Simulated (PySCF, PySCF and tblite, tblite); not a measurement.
# C5H13NSi: a path driven as pyramidal inversion, and NMR exchange, part 2 of 2

PySCF and tblite. Atoms count from 0. Earlier steps stand in the parts before.

### Step 9. Barriers, rates and exchange

What the job is given:

```
{"job": {"smiles": "CN1CC[SiH2]CC1", "charge": 0, "mult": 1, "motion": "inversion", "what": "nitrogen in a ring", "atoms": [1], "drives": [{"terms": [["t", [6, 0, 2, 1], 0.3333333333333333], ["t", [0, 2, 6, 1], 0.3333333333333333], ["t", [2, 6, 0, 1], 0.3333333333333333]], "neg": true, "n": 8}], "study": "path", "level": {"kind": "nmr", "xc": "CAM-B3LYP", "basis": "pcSseg-1"}, "fields": [250, 600, 800], "first": 2, "seed": 611, "kind": "path"}, "charge": 0, "multiplicity": 1}
C     -1.709193    -0.850152    -0.641858
N     -0.952122    -0.606056     0.564689
C     -0.857593     0.791649     0.925846
C     -0.062323     1.688230    -0.038422
Si     1.676145     0.971019    -0.314991
C      1.367389    -0.902098    -0.411042
C      0.306215    -1.317481     0.622176
H     -1.241975    -0.460187    -1.556910
H     -2.691663    -0.389748    -0.536018
H     -1.843526    -1.925794    -0.757671
H     -1.881824     1.169082     1.021389
H     -0.395579     0.835969     1.917153
H     -0.604107     1.767453    -0.982139
H     -0.021467     2.693679     0.380136
H      2.282559     1.483510    -1.548936
H      2.528909     1.275731     0.842032
H      2.277029    -1.470904    -0.219099
H      1.027639    -1.188668    -1.407436
H      0.078779    -2.383422     0.509787
H      0.711560    -1.171134     1.628279
```

Log:

```text
stationary points (kcal/mol above the start)
  n  kind          group   xTB      DFT    lowest mode
  0  minimum      Cs       0.00     0.00      92.1
  1  saddle       C1       5.81     4.47    -225.3
  2  minimum      Cs       1.08    -1.24      91.0

GFN2-xTB energies: T/K, barrier G, reaction G (kcal/mol), k forward, k back (1/s)
 150.00     4.55     0.77   1.49e+06   1.96e+07
 200.00     4.52     0.75    9.7e+07   6.33e+08
 250.00     4.50     0.72   1.21e+09   5.16e+09
 298.15     4.50     0.69   6.26e+09   2.01e+10
 350.00     4.51     0.66   2.21e+10   5.75e+10
 400.00     4.54     0.64   5.49e+10   1.22e+11
 500.00     4.64     0.59   1.95e+11   3.52e+11

CAM-B3LYP/pcSseg-1 + D3(BJ) energies: T/K, barrier G, reaction G (kcal/mol), k forward, k back (1/s)
 150.00     3.21    -1.55   1.33e+08   7.46e+05
 200.00     3.18    -1.57   2.82e+09   5.45e+07
 250.00     3.16    -1.60    1.8e+10   7.26e+08
 298.15     3.16    -1.62   6.01e+10   3.89e+09
 350.00     3.17    -1.65   1.52e+11   1.42e+10
 400.00     3.20    -1.68   2.96e+11   3.59e+10
 500.00     3.30    -1.73   7.51e+11   1.32e+11
```

Barriers by level (kcal/mol; entropies in cal/(mol K)). Zero-point and thermal terms come from xTB in every row. ΔG‡ leaves symmetry out; the rate counts equivalent paths (a factor of 2); effective ΔG‡, where given, is the barrier that would give that rate by Eyring's equation alone:

```csv
level,ΔE‡,with zero-point,ΔH‡,ΔS‡,ΔG‡ (298 K),ΔE of reaction,k at 298 K (1/s),effective ΔG‡
GFN2-xTB,5.81,4.67,4.62,0.4,4.50,1.08,6.3e+09,4.09
CAM-B3LYP/pcSseg-1 + D3(BJ),4.47,3.33,3.28,0.4,3.16,-1.24,6e+10,2.75
```

Sites that the driver pairs across this motion, and where their lines would merge (no couplings; faster rotations or exchange between molecules can average them sooner):

```csv
nucleus,sites: shielding (ppm),proton frequency (MHz),spread (Hz),coalescence (K),lines at 298 K
¹³C,C0: 145.6; C0 (end): 134.1,800,2299,not given,–
¹³C,"C3, C5: 183.0; C3, C5 (end): 173.2",800,1983,not given,–
¹⁵N,N1: 230.8; N1 (end): 207.0,800,1931,not given,–
¹³C,"C2, C6: 130.5; C2, C6 (end): 125.6",800,991,not given,–
¹H,"H11, H19: 28.72; H11, H19 (end): 29.73",800,805,not given,–
¹H,"H13, H16: 31.64; H13, H16 (end): 31.13",800,409,not given,–
¹H,"H10, H18: 28.51; H10, H18 (end): 28.80",800,232,not given,–
²⁹Si,Si4: 393.9; Si4 (end): 393.0,800,155,not given,–
```

A dash: the driver gave no coalescence for this row (it judged the minor form too scarce).

Rows that set an atom against itself at the end compare its shielding in the two forms.

### Step 10. Shieldings, start: CAM-B3LYP/pcSseg-1

What the job is given:

```
{"job": {"kind": "nmr", "xc": "CAM-B3LYP", "basis": "pcSseg-1", "grid": 0, "pop": false}, "charge": 0, "multiplicity": 1}
C     -1.709193    -0.850152    -0.641858
N     -0.952122    -0.606056     0.564689
C     -0.857593     0.791649     0.925846
C     -0.062323     1.688230    -0.038422
Si     1.676145     0.971019    -0.314991
C      1.367389    -0.902098    -0.411042
C      0.306215    -1.317481     0.622176
H     -1.241975    -0.460187    -1.556910
H     -2.691663    -0.389748    -0.536018
H     -1.843526    -1.925794    -0.757671
H     -1.881824     1.169082     1.021389
H     -0.395579     0.835969     1.917153
H     -0.604107     1.767453    -0.982139
H     -0.021467     2.693679     0.380136
H      2.282559     1.483510    -1.548936
H      2.528909     1.275731     0.842032
H      2.277029    -1.470904    -0.219099
H      1.027639    -1.188668    -1.407436
H      0.078779    -2.383422     0.509787
H      0.711560    -1.171134     1.628279
```

Log:

```text
final grid: 16176 points
cycle   1  E = -542.3218952584  dE =  8.656e-01  |g| = 3.721e-01  |ddm| = 3.833e+00
cycle   2  E = -542.3372880376  dE = -1.539e-02  |g| = 2.997e-01  |ddm| = 6.083e-01
cycle   3  E = -542.3582407760  dE = -2.095e-02  |g| = 5.189e-02  |ddm| = 3.009e-01
cycle   4  E = -542.3587959798  dE = -5.552e-04  |g| = 1.709e-02  |ddm| = 5.461e-02
cycle   5  E = -542.3588518006  dE = -5.582e-05  |g| = 6.217e-03  |ddm| = 2.125e-02
cycle   6  E = -542.3588598107  dE = -8.010e-06  |g| = 9.943e-04  |ddm| = 6.136e-03
cycle   7  E = -542.3588600557  dE = -2.450e-07  |g| = 2.835e-04  |ddm| = 1.514e-03
cycle   8  E = -542.3588600772  dE = -2.150e-08  |g| = 8.731e-05  |ddm| = 5.297e-04
cycle   9  E = -542.3588600795  dE = -2.334e-09  |g| = 2.009e-05  |ddm| = 1.839e-04
cycle  10  E = -542.3588600797  dE = -1.521e-10  |g| = 4.832e-06  |ddm| = 5.562e-05
converged SCF energy = -542.3588600797

GIAO shielding tensors (ppm)
atom      isotropic    diamagn.    paramagn.     s11        s22        s33       span
  0 C      145.571     246.511    -100.940    120.026    134.105    182.580     62.554
  1 N      231.026     325.488     -94.462    189.632    249.608    253.838     64.206
  2 C      130.447     244.698    -114.251    112.324    114.277    164.742     52.418
  3 C      182.948     252.659     -69.711    173.356    185.294    190.195     16.838
  4 Si     393.607     879.445    -485.838    375.799    388.469    416.552     40.754
  5 C      183.083     252.728     -69.646    173.480    185.435    190.333     16.852
  6 C      130.558     244.798    -114.239    112.404    114.412    164.859     52.455
  7 H       28.876      32.071      -3.195     24.829     28.110     33.688      8.859
  8 H       29.400      30.270      -0.870     25.423     26.583     36.193     10.770
  9 H       29.402      30.280      -0.878     25.425     26.583     36.198     10.773
 10 H       28.498      30.900      -2.402     22.833     28.100     34.561     11.728
 11 H       28.710      31.413      -2.703     23.976     28.227     33.926      9.949
 12 H       30.594      32.113      -1.519     26.337     29.679     35.766      9.429
 13 H       31.623      30.214       1.409     27.217     28.371     39.282     12.065
 14 H       27.632      28.671      -1.039     24.472     24.932     33.492      9.020
 15 H       27.663      29.295      -1.631     24.418     25.582     32.990      8.572
 16 H       31.619      30.206       1.412     27.207     28.365     39.284     12.077
 17 H       30.597      32.122      -1.525     26.336     29.676     35.779      9.443
 18 H       28.492      30.884      -2.392     22.818     28.097     34.561     11.743
 19 H       28.710      31.441      -2.731     23.974     28.228     33.927      9.953
```

Run time: 24 s. Hardware: 1 thread of Arm Neoverse V1, shared host; peak memory 0.95 GiB.

This run: HOMO -7.20 eV, LUMO 1.97 eV; dipole 0.53 D.

The input is unsound on purpose (integration grid far too coarse), so these values are not to be used.

### Step 11. Single-point energy, saddle of leg 1: CAM-B3LYP/pcSseg-1

What the job is given:

```
{"job": {"kind": "sp", "xc": "CAM-B3LYP", "basis": "pcSseg-1", "grid": 0, "pop": false}, "charge": 0, "multiplicity": 1}
C     -2.008305    -1.018029    -0.446838
N     -0.844597    -0.487233     0.193506
C     -0.846827     0.861489     0.677903
C      0.093875     1.768928    -0.130890
Si     1.836280     1.006678    -0.160650
C      1.522200    -0.855727    -0.385745
C      0.314707    -1.280155     0.467313
H     -2.346442    -0.359691    -1.255376
H     -2.849003    -1.150977     0.253897
H     -1.775848    -1.988226    -0.882178
H     -1.870265     1.244665     0.633289
H     -0.532259     0.877143     1.733997
H     -0.297795     1.857460    -1.145230
H      0.092029     2.770437     0.299135
H      2.649423     1.555185    -1.252757
H      2.507353     1.247293     1.126121
H      2.390505    -1.453344    -0.108290
H      1.302644    -1.078528    -1.430888
H      0.076871    -2.331384     0.281805
H      0.585455    -1.185986     1.531875
```

Log:

```text
final grid: 16176 points
cycle   1  E = -542.3163502224  dE =  8.906e-01  |g| = 3.725e-01  |ddm| = 3.848e+00
cycle   2  E = -542.3268200347  dE = -1.047e-02  |g| = 3.345e-01  |ddm| = 6.112e-01
cycle   3  E = -542.3528527761  dE = -2.603e-02  |g| = 4.392e-02  |ddm| = 3.489e-01
cycle   4  E = -542.3532108664  dE = -3.581e-04  |g| = 2.290e-02  |ddm| = 5.741e-02
cycle   5  E = -542.3533172936  dE = -1.064e-04  |g| = 3.751e-03  |ddm| = 2.234e-02
cycle   6  E = -542.3533201830  dE = -2.889e-06  |g| = 9.153e-04  |ddm| = 4.428e-03
cycle   7  E = -542.3533203812  dE = -1.982e-07  |g| = 2.556e-04  |ddm| = 1.353e-03
cycle   8  E = -542.3533203983  dE = -1.703e-08  |g| = 6.787e-05  |ddm| = 4.004e-04
cycle   9  E = -542.3533203998  dE = -1.492e-09  |g| = 1.085e-05  |ddm| = 1.727e-04
cycle  10  E = -542.3533203998  dE = -6.924e-11  |g| = 3.392e-06  |ddm| = 4.817e-05
converged SCF energy = -542.3533203998
```

Run time: 8.2 s. Hardware: 1 thread of Arm Neoverse V1, shared host; peak memory 0.76 GiB.

This run: HOMO -6.71 eV, LUMO 2.02 eV; dipole 0.85 D.

The input is unsound on purpose (integration grid far too coarse), so these values are not to be used.

### Step 12. Shieldings, end: CAM-B3LYP/pcSseg-1

What the job is given:

```
{"job": {"kind": "nmr", "xc": "CAM-B3LYP", "basis": "pcSseg-1", "grid": 0, "pop": false}, "charge": 0, "multiplicity": 1}
C     -2.090248    -1.154528    -0.120917
N     -0.840430    -0.445743    -0.300322
C     -0.891236     0.870719     0.314033
C      0.187499     1.804526    -0.229943
Si     1.907620     1.060924     0.066447
C      1.612695    -0.753531    -0.402787
C      0.283526    -1.237340     0.172071
H     -2.901953    -0.564766    -0.545540
H     -2.321670    -1.356668     0.937856
H     -2.043657    -2.104775    -0.651823
H     -1.875317     1.297869     0.096685
H     -0.797795     0.798895     1.414710
H      0.016287     1.938991    -1.298317
H      0.071839     2.782108     0.237994
H      2.935637     1.688530    -0.768535
H      2.280982     1.174365     1.484831
H      2.407225    -1.408961    -0.046287
H      1.573975    -0.858234    -1.487380
H      0.113827    -2.271717    -0.143174
H      0.335036    -1.233220     1.277790
```

Log:

```text
final grid: 16176 points
cycle   1  E = -542.3249498995  dE =  8.650e-01  |g| = 3.742e-01  |ddm| = 3.836e+00
cycle   2  E = -542.3374043355  dE = -1.245e-02  |g| = 3.218e-01  |ddm| = 6.176e-01
cycle   3  E = -542.3616707391  dE = -2.427e-02  |g| = 5.085e-02  |ddm| = 3.294e-01
cycle   4  E = -542.3621659043  dE = -4.952e-04  |g| = 2.322e-02  |ddm| = 5.838e-02
cycle   5  E = -542.3622735807  dE = -1.077e-04  |g| = 4.705e-03  |ddm| = 2.186e-02
cycle   6  E = -542.3622782110  dE = -4.630e-06  |g| = 1.227e-03  |ddm| = 5.240e-03
cycle   7  E = -542.3622785640  dE = -3.530e-07  |g| = 2.963e-04  |ddm| = 1.488e-03
cycle   8  E = -542.3622785903  dE = -2.626e-08  |g| = 7.809e-05  |ddm| = 5.381e-04
cycle   9  E = -542.3622785926  dE = -2.322e-09  |g| = 1.840e-05  |ddm| = 2.067e-04
cycle  10  E = -542.3622785928  dE = -1.617e-10  |g| = 5.590e-06  |ddm| = 5.895e-05
converged SCF energy = -542.3622785928

GIAO shielding tensors (ppm)
atom      isotropic    diamagn.    paramagn.     s11        s22        s33       span
  0 C      134.218     244.448    -110.230    100.661    118.403    183.591     82.930
  1 N      207.065     324.368    -117.303    190.841    207.179    223.174     32.332
  2 C      125.611     247.385    -121.773    100.920    110.586    165.328     64.408
  3 C      173.251     249.688     -76.437    153.268    180.109    186.376     33.109
  4 Si     392.550     879.268    -486.718    369.110    394.295    414.244     45.134
  5 C      173.274     249.639     -76.365    153.144    180.160    186.518     33.375
  6 C      125.653     247.443    -121.791    100.923    110.706    165.329     64.406
  7 H       29.309      30.030      -0.721     24.931     26.816     36.181     11.250
  8 H       29.624      29.575       0.050     26.327     26.608     35.938      9.611
  9 H       29.301      30.024      -0.723     24.919     26.809     36.176     11.257
 10 H       28.784      32.237      -3.453     23.166     29.409     33.777     10.611
 11 H       29.716      32.420      -2.704     25.958     29.517     33.674      7.716
 12 H       30.691      31.017      -0.326     26.872     28.481     36.720      9.847
 13 H       31.110      29.519       1.591     26.430     28.199     38.701     12.271
 14 H       27.757      28.387      -0.630     24.744     24.793     33.734      8.991
 15 H       27.831      29.113      -1.282     24.981     25.344     33.167      8.186
 16 H       31.111      29.532       1.578     26.428     28.203     38.700     12.272
 17 H       30.691      31.009      -0.318     26.873     28.483     36.718      9.845
 18 H       28.790      32.237      -3.447     23.171     29.418     33.782     10.611
 19 H       29.726      32.446      -2.720     25.975     29.525     33.679      7.704
```

Run time: 25 s. Hardware: 1 thread of Arm Neoverse V1, shared host; peak memory 0.95 GiB.

This run: HOMO -7.56 eV, LUMO 2.16 eV; dipole 0.72 D.

The input is unsound on purpose (integration grid far too coarse), so these values are not to be used.

### Step 13. Second level: CAM-B3LYP/pcSseg-1 + D3(BJ)

Changed since step 9:

```diff
@@ -1,2 +1,2 @@
-{"job": {"smiles": "CN1CC[SiH2]CC1", "charge": 0, "mult": 1, "motion": "inversion", "what": "nitrogen in a ring", "atoms": [1], "drives": [{"terms": [["t", [6, 0, 2, 1], 0.3333333333333333], ["t", [0, 2, 6, 1], 0.3333333333333333], ["t", [2, 6, 0, 1], 0.3333333333333333]], "neg": true, "n": 8}], "study": "path", "level": {"kind": "nmr", "xc": "CAM-B3LYP", "basis": "pcSseg-1"}, "fields": [250, 600, 800], "first": 2, "seed": 611, "kind": "path"}, "charge": 0, "multiplicity": 1}
+{"job": {"smiles": "CN1CC[SiH2]CC1", "charge": 0, "mult": 1, "motion": "inversion", "what": "nitrogen in a ring", "atoms": [1], "drives": [{"terms": [["t", [6, 0, 2, 1], 0.3333333333333333], ["t", [0, 2, 6, 1], 0.3333333333333333], ["t", [2, 6, 0, 1], 0.3333333333333333]], "neg": true, "n": 8}], "study": "path", "level": {"kind": "nmr", "xc": "CAM-B3LYP", "basis": "pcSseg-1", "bad": "integration grid far too coarse", "grid": 0}, "fields": [250, 600, 800], "first": 2, "seed": 611, "kind": "pathvar"}, "charge": 0, "multiplicity": 1}
 C     -1.709193    -0.850152    -0.641858
```

Log:

```text
stationary points (kcal/mol above the start)
  n  kind          group   xTB      DFT    lowest mode
  0  minimum      Cs       0.00     0.00      92.1
  1  saddle       C1       5.81     3.87    -225.3
  2  minimum      Cs       1.08    -1.67      91.0

GFN2-xTB energies: T/K, barrier G, reaction G (kcal/mol), k forward, k back (1/s)
 150.00     4.55     0.77   1.49e+06   1.96e+07
 200.00     4.52     0.75    9.7e+07   6.33e+08
 250.00     4.50     0.72   1.21e+09   5.16e+09
 298.15     4.50     0.69   6.26e+09   2.01e+10
 350.00     4.51     0.66   2.21e+10   5.75e+10
 400.00     4.54     0.64   5.49e+10   1.22e+11
 500.00     4.64     0.59   1.95e+11   3.52e+11

CAM-B3LYP/pcSseg-1 + D3(BJ) energies: T/K, barrier G, reaction G (kcal/mol), k forward, k back (1/s)
 150.00     2.61    -1.98   9.85e+08    1.3e+06
 200.00     2.58    -2.00   1.27e+10   8.27e+07
 250.00     2.56    -2.03   5.98e+10   1.01e+09
 298.15     2.56    -2.05   1.64e+11   5.14e+09
 350.00     2.58    -2.08   3.58e+11    1.8e+10
 400.00     2.61    -2.11   6.27e+11   4.42e+10
 500.00     2.70    -2.16   1.37e+12   1.56e+11
```

This level is unsound on purpose: integration grid far too coarse. Its values are not to be used.

Barriers by level (kcal/mol; entropies in cal/(mol K)). Zero-point and thermal terms come from xTB in every row. ΔG‡ leaves symmetry out; the rate counts equivalent paths (a factor of 2); effective ΔG‡, where given, is the barrier that would give that rate by Eyring's equation alone:

```csv
level,ΔE‡,with zero-point,ΔH‡,ΔS‡,ΔG‡ (298 K),ΔE of reaction,k at 298 K (1/s),effective ΔG‡
GFN2-xTB,5.81,4.67,4.62,0.4,4.50,1.08,6.3e+09,4.09
CAM-B3LYP/pcSseg-1 + D3(BJ),3.87,2.73,2.69,0.4,2.56,-1.67,1.6e+11,2.15
```

### Step 14. Outcome

What follows sums up all 2 parts.

| quantity | value |
| --- | --- |
| barrier (CAM-B3LYP/pcSseg-1 + D3(BJ)) | ΔE‡ 4.5, ΔG‡(298 K) 3.2 kcal/mol |
| barrier (GFN2-xTB) | ΔE‡ 5.8 kcal/mol |
| rate at 298 K | 6e+10 s⁻¹ |
| end of the path | -1.2 kcal/mol from the start |

**Reading.** The barrier is 4.5 kcal/mol at the DFT level (xTB: 5.8); with thermal terms and the count of paths the DFT value gives a rate of 6e+10 s⁻¹ at 298 K. An error of 1.4 kcal/mol changes that rate tenfold.
